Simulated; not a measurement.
# C6H10O (cyclohexanone): HF/6-31G(d) (spherical functions)

Aim: the vertical ionisation energy of C6H10O (cyclohexanone) at HF/6-31G* (spherical functions), from 2 runs. 

The calculation is run with an electronic-structure code.

33 further runs of the same task are left out: 33 set aside as unsound or not needed. Runs told in other sessions of the task aren't counted.

**1. The structure to begin with**

C6H10O: 17 atoms, total charge 0, spin state singlet. SMILES: `O=C1CCCCC1`. Geometry: relaxed at PBE0-D4/def2-TZVP. This is one conformer, not always the lowest.

Some bond lengths: O1–C2 1.206 Å, C2–C3 1.509 Å, C3–C4 1.529 Å, C4–C5 1.521 Å, C5–C6 1.521 Å, C2–C7 1.509 Å, C6–C7 1.529 Å, C3–H8 1.091 Å, C3–H9 1.098 Å, C4–H10 1.093 Å, C4–H11 1.096 Å, C5–H12 1.094 Å, C5–H13 1.097 Å, C6–H14 1.093 Å, C6–H15 1.096 Å, C7–H16 1.091 Å. Some angles: O1–C2–C3 122.5°, O1–C2–C7 122.5°, C3–C2–C7 115.1°, C2–C3–C4 111.6°, C3–C4–C5 111.5°, C4–C5–C6 111.0°, C5–C6–C7 111.5°, C2–C7–C6 111.6°, C2–C3–H8 108.6°, C2–C3–H9 107.3°.

**2. A single-point energy at HF/6-31G(d) (spherical functions)**

job.yaml

```yaml
crystal:
  periodic: [false, false, false]
  atoms:
    - symbol: O
      position_ang: [-0.688980, -1.981580, 1.698320]
    - symbol: C
      position_ang: [-0.265860, -0.999910, 1.139070]
    - symbol: C
      position_ang: [1.078440, -0.974660, 0.452940]
    - symbol: C
      position_ang: [0.976690, -0.415130, -0.966520]
    - symbol: C
      position_ang: [0.269800, 0.931650, -0.985130]
    - symbol: C
      position_ang: [-1.113500, 0.831050, -0.360470]
    - symbol: C
      position_ang: [-1.044760, 0.291180, 1.068550]
    - symbol: H
      position_ang: [1.498350, -1.981190, 0.472940]
    - symbol: H
      position_ang: [1.734870, -0.324620, 1.046420]
    - symbol: H
      position_ang: [1.976170, -0.334130, -1.402140]
    - symbol: H
      position_ang: [0.421220, -1.123770, -1.591590]
    - symbol: H
      position_ang: [0.193140, 1.302060, -2.011200]
    - symbol: H
      position_ang: [0.868190, 1.665940, -0.431230]
    - symbol: H
      position_ang: [-1.611020, 1.804580, -0.362010]
    - symbol: H
      position_ang: [-1.736040, 0.162420, -0.966110]
    - symbol: H
      position_ang: [-2.033920, 0.124730, 1.497130]
    - symbol: H
      position_ang: [-0.522810, 1.021380, 1.701040]
basis:
  gaussian: {orbitals: 6-31G_st_-spherical.json}
hamiltonian: {xc: hf}
output: {orbitals: {seedname: orbitals}}
accuracy: high
```

The basis set 6-31G* is read from a file made from the Basis Set Exchange's data (not shown).

Started as:

```bash
dft run job.yaml --threads 1 --pin off --max-ram 3480MiB --events-out events.jsonl --progress --plain --runs-dir runs
```

Output:

```text
Warning: RAYON_NUM_THREADS=1 ignored (pool sized by the plan → 1); use --threads N
Functional definition: HF
  name "HF"
  exchange = exact_x
  correlation = 0
3058 factors; integrals over basis functions are off by at most 3.6e-9 eV
mean field evaluation 1: about -8373.8920 eV, gradient 4.2e1 eV
mean field evaluation 2: about -8373.8943 eV, gradient 4.2e1 eV
mean field evaluation 4: about -8378.3728 eV, gradient 5.8e0 eV
mean field evaluation 8: about -8378.4809 eV, gradient 5.2e-1 eV
mean field -8378.48296830 eV, -307.9035699454 hartree, gradient 1.5e-8 eV, S^2 0.000000; 0 other end points of the search recorded, 0 dependent functions left out
reference -8378.48296830 eV, -307.9035699454 hartree; 27, 27 occupied and 91, 91 virtual orbitals, 3058 factors
Total energy: -8378.48296830 eV, -307.9035699454 hartree
```

It took 10 s on 1 thread of AMD EPYC 7R43 (Zen 3), shared host; peak memory 0.49 GiB.

**3. The doublet cation, same level**

in.yaml

```yaml
crystal:
  periodic: [false, false, false]
  atoms:
    - symbol: O
      position_ang: [-0.688980, -1.981580, 1.698320]
    - symbol: C
      position_ang: [-0.265860, -0.999910, 1.139070]
    - symbol: C
      position_ang: [1.078440, -0.974660, 0.452940]
    - symbol: C
      position_ang: [0.976690, -0.415130, -0.966520]
    - symbol: C
      position_ang: [0.269800, 0.931650, -0.985130]
    - symbol: C
      position_ang: [-1.113500, 0.831050, -0.360470]
    - symbol: C
      position_ang: [-1.044760, 0.291180, 1.068550]
    - symbol: H
      position_ang: [1.498350, -1.981190, 0.472940]
    - symbol: H
      position_ang: [1.734870, -0.324620, 1.046420]
    - symbol: H
      position_ang: [1.976170, -0.334130, -1.402140]
    - symbol: H
      position_ang: [0.421220, -1.123770, -1.591590]
    - symbol: H
      position_ang: [0.193140, 1.302060, -2.011200]
    - symbol: H
      position_ang: [0.868190, 1.665940, -0.431230]
    - symbol: H
      position_ang: [-1.611020, 1.804580, -0.362010]
    - symbol: H
      position_ang: [-1.736040, 0.162420, -0.966110]
    - symbol: H
      position_ang: [-2.033920, 0.124730, 1.497130]
    - symbol: H
      position_ang: [-0.522810, 1.021380, 1.701040]
basis:
  gaussian: {orbitals: 6-31G_st_-spherical.json}
total_charge: 1
magnetization: {spin_polarized: true, initial_magnetization: 1}
hamiltonian: {xc: hf}
accuracy: high
output: {orbitals: {seedname: orbitals}}
```

The basis set 6-31G* is read from a file made from the Basis Set Exchange's data (not shown).

Started as:

```bash
dft run in.yaml --threads 1 --pin off --max-ram 3480MiB --events-out events.jsonl --progress --plain --runs-dir runs
```

Output:

```text
Warning: RAYON_NUM_THREADS=1 ignored (pool sized by the plan → 1); use --threads N
[... 4 set-up lines as earlier in the session ...]
3058 factors; integrals over basis functions are off by at most 3.6e-9 eV
mean field evaluation 1: about -8363.5501 eV, gradient 3.2e1 eV
mean field evaluation 2: about -8363.5531 eV, gradient 3.2e1 eV
mean field evaluation 4: about -8369.3930 eV, gradient 5.7e0 eV
mean field evaluation 8: about -8370.4851 eV, gradient 5.5e-1 eV
mean field evaluation 16: about -8370.4928 eV, gradient 2.2e-8 eV
mean field evaluation 32: about -8359.8525 eV, gradient 1.5e1 eV
mean field -8370.49277385 eV, -307.6099357153 hartree, gradient 2.2e-8 eV, S^2 0.773124; 0 other end points of the search recorded, 0 dependent functions left out
reference -8370.49277385 eV, -307.6099357153 hartree; 27, 26 occupied and 91, 92 virtual orbitals, 3058 factors
Total energy: -8370.49277385 eV, -307.6099357153 hartree
```

Wall time 19 s (1 thread of AMD EPYC 7R43 (Zen 3), shared host); peak memory 0.6 GiB.

**4. What came out**

At HF/6-31G* (spherical functions):

| quantity | value |
| --- | --- |
| singlet C6H10O: total energy | -307.90357 Eh |
| singlet C6H10O: HOMO energy | -10.66 eV |
| singlet C6H10O: LUMO energy | 4.26 eV |
| singlet C6H10O: HOMO–LUMO gap | 14.93 eV |
| doublet cation: total energy | -307.60994 Eh |
| doublet cation: HOMO energy (highest over α and β) | -17.39 eV |
| doublet cation: LUMO energy (lowest over α and β) | -5.16 eV |
| doublet cation: ⟨S²⟩ | 0.773 |
| vertical ionisation energy (to the doublet cation) | 7.990 eV |

**Reading.** The vertical ionisation energy comes to 7.99 eV (184 kcal/mol). −ε(HOMO) before ionisation, 10.66 eV, is 2.67 eV above this ionisation energy.
